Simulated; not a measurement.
# Ti started on a Zn site in rutile ZnF2, 12 atoms, charge +2

Wanted: the effect of changed settings on energy, forces, pressure and convergence.

Method: density functional theory, PAW datasets, plane waves.

1 further run of the same task is left out (for a known fault of the program).

### 1 The starting cell

12 atoms (3 Zn, 1 Ti, 8 F); a = 4.717 Å, b = 4.717 Å, c = 6.257 Å, α = 90.00°, β = 90.00°, γ = 90.00°. All atoms were shaken off their sites by about 0.07 Å along each axis. Defect site 1: (0.500, 0.500, 0.250). Starting moments add up to 2 μB.

### 2 PBEsol single point

Input file in.yaml:

```yaml
crystal:
  lattice:
    - [4.717118, 0.000000, 0.000000]
    - [0.000000, 4.717118, 0.000000]
    - [0.000000, 0.000000, 6.257242]
  atoms:
    - { symbol: Zn, position: [0.988385, 0.002230, 0.010658] }
    - { symbol: Zn, position: [0.019554, 0.002314, 0.517248] }
    - { symbol: Zn, position: [0.501312, 0.486757, 0.745481] }
    - { symbol: Ti, position: [0.493266, 0.491774, 0.247398], spin: 2 }
    - { symbol: F, position: [0.309538, 0.307819, 0.994303] }
    - { symbol: F, position: [0.308720, 0.293083, 0.504008] }
    - { symbol: F, position: [0.702959, 0.687343, 0.016009] }
    - { symbol: F, position: [0.658683, 0.701609, 0.517779] }
    - { symbol: F, position: [0.187067, 0.788373, 0.256144] }
    - { symbol: F, position: [0.179078, 0.817808, 0.750791] }
    - { symbol: F, position: [0.815800, 0.211858, 0.263900] }
    - { symbol: F, position: [0.840684, 0.197307, 0.732571] }
kpoints:
  mp_grid: { grid: [2, 2, 2], shift: [0.5, 0.5, 0.5] }
hamiltonian:
  xc: pbesol
total_charge: 2
magnetization:
  spin_polarized: true
scf:
  occupations: { method: fermi_dirac, width: 0.01 }
output:
  forces: true
  eigenvalues: true
  populations: true
  charged_corrections: { epsilon: 9 }
```

Command:

```console
> dft run in.yaml --threads 8 --pin off --max-ram 13300MiB --runs-dir r --events-out ev --progress --plain
```

### 3 Changed settings: occupations cold

Changes to in.yaml since step 2:

```diff
@@ -26,3 +26,4 @@
 scf:
-  occupations: { method: fermi_dirac, width: 0.01 }
+  occupations: { method: cold, width: 0.01 }
+  max_iter: 60
 output:
@@ -30,3 +31,2 @@
   eigenvalues: true
-  populations: true
-  charged_corrections: { epsilon: 9 }
+  stress: true
```

### 4 Changed settings: charge changed by 2, density cutoff ratio 1, mixing beta 1.5

Changes to in.yaml since step 3:

```diff
@@ -20,5 +20,6 @@
   mp_grid: { grid: [2, 2, 2], shift: [0.5, 0.5, 0.5] }
+basis: { ecutrho_ratio: 1 }
 hamiltonian:
   xc: pbesol
-total_charge: 2
+total_charge: 4
 magnetization:
@@ -26,4 +27,5 @@
 scf:
-  occupations: { method: cold, width: 0.01 }
-  max_iter: 60
+  occupations: { method: fermi_dirac, width: 0.01 }
+  max_iter: 70
+  mixing: { beta: 1.5 }
 output:
@@ -32 +34,5 @@
   stress: true
+  write_density: true
+  write_potential: true
+  elf: true
+  volumetric_format: npy
```

### 5 Run again with k points 2×2×1

Changes to in.yaml since step 4:

```diff
@@ -19,7 +19,6 @@
 kpoints:
-  mp_grid: { grid: [2, 2, 2], shift: [0.5, 0.5, 0.5] }
-basis: { ecutrho_ratio: 1 }
+  mp_grid: { grid: [2, 2, 1] }
 hamiltonian:
   xc: pbesol
-total_charge: 4
+total_charge: 2
 magnetization:
@@ -28,4 +27,3 @@
   occupations: { method: fermi_dirac, width: 0.01 }
-  max_iter: 70
-  mixing: { beta: 1.5 }
+  max_iter: 50
 output:
```

### 6 Changed settings: cutoff 800 eV

Changes to in.yaml since step 5:

```diff
@@ -19,3 +19,4 @@
 kpoints:
-  mp_grid: { grid: [2, 2, 1] }
+  mp_grid: { grid: [2, 2, 2], shift: [0.5, 0.5, 0.5] }
+basis: { ecutwfc: 800 }
 hamiltonian:
@@ -27,3 +28,3 @@
   occupations: { method: fermi_dirac, width: 0.01 }
-  max_iter: 50
+  max_iter: 90
 output:
@@ -32,5 +33 @@
   stress: true
-  write_density: true
-  write_potential: true
-  elf: true
-  volumetric_format: npy
```

### 7 Run again with density threshold 0.01 eV, density cutoff ratio 6

Changes to in.yaml since step 6:

```diff
@@ -20,3 +20,3 @@
   mp_grid: { grid: [2, 2, 2], shift: [0.5, 0.5, 0.5] }
-basis: { ecutwfc: 800 }
+basis: { ecutrho_ratio: 6 }
 hamiltonian:
@@ -29,2 +29,3 @@
   max_iter: 90
+  convergence: { dr2_threshold: 1e-02 }
 output:
```

### 8 Changed settings: 60 extra bands

Changes to in.yaml since step 7:

```diff
@@ -20,3 +20,2 @@
   mp_grid: { grid: [2, 2, 2], shift: [0.5, 0.5, 0.5] }
-basis: { ecutrho_ratio: 6 }
 hamiltonian:
@@ -28,4 +27,4 @@
   occupations: { method: fermi_dirac, width: 0.01 }
-  max_iter: 90
-  convergence: { dr2_threshold: 1e-02 }
+  max_iter: 70
+  n_extra_bands: 60
 output:
```

**Question.** What will these runs give? Wanted: for each run, settings; status; energy from base; forces from base.

The runs gave:

| settings | status | cycles | time | energy from base (meV/atom) | forces from base (eV/Å rms) | filled to empty level on the mesh (eV) |
| --- | --- | --- | --- | --- | --- | --- |
| base | converged | 16 | 1.3 s (8 CPU threads) | 0 | 0 | 1.27 |
| occupations cold | converged | 19 | 1.3 s (8 CPU threads) | 0.0 | 0.000 | 1.27 |
| charge changed by 2, density cutoff ratio 1, mixing beta 1.5 | refused | - | 0.1 s (8 CPU threads) | - | - | - |
| k points 2×2×1 | converged | 15 | 1 s (8 CPU threads) | +16.0 | 0.064 | 1.34 |
| cutoff 800 eV | converged | 14 | 2.2 s (8 CPU threads) | -5.5 | 0.001 | 1.27 |
| density threshold 0.01 eV, density cutoff ratio 6 | converged, settings too loose | 15 | 1.3 s (8 CPU threads) | 0.0 | 0.000 | 1.27 |
| 60 extra bands | converged | 14 | 1.7 s (8 CPU threads) | 0.0 | 0.000 | 1.27 |

**What this shows.** Among these variants the forces move most with k points 2×2×1 (0.064 eV/Å rms). 1 of 6 variants gave no result: charge changed by 2, density cutoff ratio 1, mixing beta 1.5 (refused).

Timing: 6 of the runs behind this (PBEsol single point; inputs of 12 atoms) took 1 to 2.2 s of wall time each (median 1.3 s), on 8 threads of AMD EPYC 9R45. The hosts were shared, so the times are rough. The program was a development build.
